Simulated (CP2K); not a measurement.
# GeClF (SMILES [F][Ge][Cl]): B3LYP/6-31G(d) (spherical functions)

Aim: the vertical ionisation energy of GeClF at B3LYP/6-31G* (spherical functions), from 2 runs. 

The calculation is run with CP2K 2026.2.

2 further runs of the same task are left out: 2 set aside as unsound or not needed. Runs told in other sessions of the task aren't counted.

## (1) The molecule

GeClF: 3 atoms, total charge 0, spin state singlet. SMILES: `[F][Ge][Cl]`. The coordinates come from a PBE0-D4/def2-TZVP relaxation.

Bond lengths: F1–Ge2 1.748 Å, Ge2–Cl3 2.180 Å. Angles: F1–Ge2–Cl3 98.3°.

## (2) A single-point energy at B3LYP/6-31G(d) (spherical functions)

The input, calc.inp:

```
&GLOBAL
 PROJECT calc
 RUN_TYPE ENERGY
 PRINT_LEVEL MEDIUM
&END GLOBAL

&FORCE_EVAL
 METHOD Quickstep
 &DFT
  BASIS_SET_FILE_NAME ./6_31gs.basis
  POTENTIAL_FILE_NAME POTENTIAL
  CHARGE 0
  MULTIPLICITY 1
  &QS
   METHOD GAPW
   EPS_DEFAULT 1.0E-10
  &END QS
  &MGRID
   CUTOFF 280
   REL_CUTOFF 50
   NGRIDS 4
  &END MGRID
  &POISSON
   PERIODIC NONE
   POISSON_SOLVER MULTIPOLE
  &END POISSON
  &SCF
   SCF_GUESS ATOMIC
   EPS_SCF 1.0E-07
   MAX_SCF 150
   ADDED_MOS 10
   &DIAGONALIZATION
    ALGORITHM STANDARD
   &END DIAGONALIZATION
   &MIXING
    METHOD DIRECT_P_MIXING
    ALPHA 0.4
   &END MIXING
  &END SCF
  &XC
   &XC_FUNCTIONAL
    &HYB_GGA_XC_B3LYP
    &END HYB_GGA_XC_B3LYP
   &END XC_FUNCTIONAL
   &HF
    FRACTION 0.2
    &SCREENING
     EPS_SCHWARZ 1.0E-10
     SCREEN_ON_INITIAL_P F
    &END SCREENING
    &INTERACTION_POTENTIAL
     POTENTIAL_TYPE COULOMB
    &END INTERACTION_POTENTIAL
    &MEMORY
     MAX_MEMORY 1050
    &END MEMORY
   &END HF
  &END XC
  &PRINT
   &MOMENTS
    PERIODIC F
    REFERENCE COM
    MAX_MOMENT 1
   &END MOMENTS
   &MO ON
    ENERGIES T
    OCCUPATION_NUMBERS T
    NDIGITS 6
    &EACH
     QS_SCF 0
    &END EACH
    ADD_LAST NUMERIC
   &END MO
   &LOWDIN ON
   &END LOWDIN
   &HIRSHFELD OFF
   &END HIRSHFELD
  &END PRINT
 &END DFT
 &SUBSYS
  &CELL
   ABC [angstrom] 8.4 9.9 7.6
   PERIODIC NONE
  &END CELL
  &COORD
   SCALED T
   F    0.52035714   0.64837374   0.54055921
   Ge   0.41640476   0.50866667   0.45944079
   Cl   0.58359524   0.35162626   0.53855921
  &END COORD
  &KIND F
   BASIS_SET 6-31Gs
   POTENTIAL ALL
   LEBEDEV_GRID 194
   RADIAL_GRID 100
  &END KIND
  &KIND Ge
   BASIS_SET 6-31Gs
   POTENTIAL ALL
   LEBEDEV_GRID 194
   RADIAL_GRID 100
  &END KIND
  &KIND Cl
   BASIS_SET 6-31Gs
   POTENTIAL ALL
   LEBEDEV_GRID 194
   RADIAL_GRID 100
  &END KIND
 &END SUBSYS
&END FORCE_EVAL
```

The run is started by

```sh
$ OMP_NUM_THREADS=1 cp2k.psmp -i calc.inp > calc.out 2>&1
```

What it wrote:

```text
CP2K| version string:                                       CP2K version 2026.2
[...]
 GLOBAL| Method name                                                        CP2K
[...]
 GLOBAL| Run type                                                         ENERGY
[...]
 DFT| Spin restricted Kohn-Sham (RKS) calculation                            RKS
 DFT| Multiplicity                                                             1
[...]
 DFT| Charge                                                                   0
[...]
 FUNCTIONAL| HYB_GGA_XC_B3LYP:
[...]
 QS| Method:                                                                GAPW
[...]
 QS| Density cutoff [a.u.]:                                                140.0
[...]
 QS| Relative density cutoff [a.u.]:                                        25.0
[...]
                             - Atoms:                                          3
[...]
                             - Spherical basis functions:                     64
[...]
 Number of electrons:                                                         58
[...]
     1 P_Mix/Diag. 0.40E+00    5.6     0.26281349     -2636.9397446864 -2.64E+03
[...]
    15 DIIS/Diag.  0.14E-06    1.3     0.00000005     -2636.8783730173  4.55E-13
  *** SCF run converged in    15 steps ***
[...]
  Overlap energy of the core charge distribution:               0.00000140559718
  Self energy of the core charge distribution:               -838.34112492678753
  Core Hamiltonian energy:                                  -1973.96255755118545
  Hartree energy:                                             114.40915030044646
  Exchange-correlation energy:                                -17.10431276870305
  Hartree-Fock Exchange energy:                               -23.00239189220795
[...]
                     Mulliken Population Analysis
 #  Atom  Element  Kind  Atomic population                           Net charge
       1     F        1          9.377665                             -0.377665
       2     Ge       2         31.422789                              0.577211
       3     Cl       3         17.199546                             -0.199546
 # Total charge                             58.000000                 -0.000000
[...]
  Dipole moment [Debye]
    X= -0.1956781E+01 Y=  0.9890240E-01 Z= -0.1060793E+01  Total=      2.2280161
 ENERGY| Total FORCE_EVAL ( QS ) energy [hartree]          -2636.878373017308149
[...]
```

Wall time 24 s (1 thread of Intel Xeon 6975P-C (Granite Rapids), shared host); peak memory 0.48 GiB.

## (3) The doublet cation, same level

The input, gas.inp:

```
&FORCE_EVAL
   METHOD Quickstep
   &DFT
      BASIS_SET_FILE_NAME ./6_31gs.basis
      POTENTIAL_FILE_NAME POTENTIAL
      CHARGE 1
      MULTIPLICITY 2
      SPIN_POLARIZED T
      &QS
         METHOD GAPW
         EPS_DEFAULT 1.0E-10
      &END QS
      # real-space grids
      &MGRID
         CUTOFF 280
         REL_CUTOFF 50
         NGRIDS 4
      &END MGRID
      # isolated system
      &POISSON
         PERIODIC NONE
         POISSON_SOLVER MULTIPOLE
      &END POISSON
      # self-consistent field
      &SCF
         SCF_GUESS ATOMIC
         EPS_SCF 1.0E-06
         MAX_SCF 40
         &OT
            MINIMIZER DIIS
            PRECONDITIONER FULL_ALL
         &END OT
         &OUTER_SCF
            EPS_SCF 1.0E-06
            MAX_SCF 10
         &END OUTER_SCF
      &END SCF
      # exchange and correlation
      &XC
         &XC_FUNCTIONAL
            &HYB_GGA_XC_B3LYP
            &END HYB_GGA_XC_B3LYP
         &END XC_FUNCTIONAL
         # exact exchange
         &HF
            FRACTION 0.2
            &SCREENING
               EPS_SCHWARZ 1.0E-10
            &END SCREENING
            &MEMORY
               MAX_MEMORY 1050
            &END MEMORY
         &END HF
      &END XC
      &PRINT
         &MOMENTS
            PERIODIC F
            REFERENCE COM
            MAX_MOMENT 1
         &END MOMENTS
         &MO_CUBES
            NLUMO 1
            NHOMO -1
            WRITE_CUBE F
         &END MO_CUBES
         &LOWDIN ON
         &END LOWDIN
         &HIRSHFELD OFF
         &END HIRSHFELD
      &END PRINT
   &END DFT
   &SUBSYS
      &CELL
         ABC 8.4 9.9 7.6
         PERIODIC NONE
      &END CELL
      &COORD
         F      4.371000     6.418900     4.108250
         Ge     3.497800     5.035800     3.491750
         Cl     4.902200     3.481100     4.093050
      &END COORD
      &KIND F
         BASIS_SET 6-31Gs
         POTENTIAL ALL
         LEBEDEV_GRID 194
         RADIAL_GRID 100
      &END KIND
      &KIND Ge
         BASIS_SET 6-31Gs
         POTENTIAL ALL
         LEBEDEV_GRID 194
         RADIAL_GRID 100
      &END KIND
      &KIND Cl
         BASIS_SET 6-31Gs
         POTENTIAL ALL
         LEBEDEV_GRID 194
         RADIAL_GRID 100
      &END KIND
   &END SUBSYS
&END FORCE_EVAL

&GLOBAL
   PROJECT_NAME gas
   RUN_TYPE ENERGY
   PRINT_LEVEL MEDIUM
&END GLOBAL
```

The run is started by

```sh
$ OMP_NUM_THREADS=1 cp2k.psmp -i gas.inp > gas.out 2>&1
```

What it wrote:

```text
CP2K| version string:                                       CP2K version 2026.2
[...]
 GLOBAL| Method name                                                        CP2K
[...]
 GLOBAL| Run type                                                         ENERGY
[...]
 DFT| Spin unrestricted (spin-polarized) Kohn-Sham calculation               UKS
 DFT| Multiplicity                                                             2
[...]
 DFT| Charge                                                                   1
[...]
 FUNCTIONAL| HYB_GGA_XC_B3LYP:
[...]
 QS| Method:                                                                GAPW
[...]
 QS| Density cutoff [a.u.]:                                                140.0
[...]
 QS| Relative density cutoff [a.u.]:                                        25.0
[...]
                             - Atoms:                                          3
[...]
                             - Spherical basis functions:                     64
[...]
 Number of electrons:                                                         29
[...]
     1 OT DIIS     0.15E+00    6.4     0.33778819     -2538.2462252831 -2.54E+03
[...]
    21 OT DIIS     0.15E+00    2.0     0.00000088     -2636.4813496030 -1.37E-09
  *** SCF run converged in    21 steps ***
[...]
  Overlap energy of the core charge distribution:               0.00000140559706
  Self energy of the core charge distribution:               -838.34112492678753
  Core Hamiltonian energy:                                  -1974.36448152779712
  Hartree energy:                                             114.90966029199707
  Exchange-correlation energy:                                -16.82357190129384
  Hartree-Fock Exchange energy:                               -22.93348700560689
[...]
                     Mulliken Population Analysis
 #  Atom  Element  Kind  Atomic population (alpha,beta) Net charge  Spin moment
       1     F        1         4.693938     4.545330    -0.239268     0.148609
       2     Ge       2        15.697201    15.284863     1.017936     0.412338
       3     Cl       3         8.608861     8.169807     0.221332     0.439054
 # Total charge and spin       29.000000    28.000000     1.000000     1.000000
[...]
  Dipole moment [Debye]
    X= -0.2092534E+01 Y= -0.8570103E+00 Z= -0.1234227E+01  Total=      2.5761373
[...]
 HOMO - LUMO gap [eV] :    2.273196
 ENERGY| Total FORCE_EVAL ( QS ) energy [hartree]          -2636.481349602992850
[...]
```

It took 2.2 min on 1 thread of Intel Xeon 6975P-C (Granite Rapids), shared host; peak memory 0.57 GiB.

## (4) What came out

Level: B3LYP/6-31G* (spherical functions).

```
                                          quantity           value
                       singlet GeClF: total energy  -2636.87837 Eh
                      singlet GeClF: dipole moment          2.23 D
                        singlet GeClF: HOMO energy        -8.08 eV
                        singlet GeClF: LUMO energy        -2.90 eV
                      singlet GeClF: HOMO–LUMO gap         5.17 eV
                      doublet cation: total energy  -2636.48135 Eh
doublet cation: HOMO energy (highest over α and β)       -15.81 eV
 doublet cation: LUMO energy (lowest over α and β)       -13.54 eV
                              doublet cation: ⟨S²⟩           0.757
vertical ionisation energy (to the doublet cation)       10.804 eV
```

**Reading.** The vertical ionisation energy comes to 10.80 eV (249 kcal/mol). The negative HOMO energy of the first species, 8.08 eV, lies 2.73 eV below that difference.
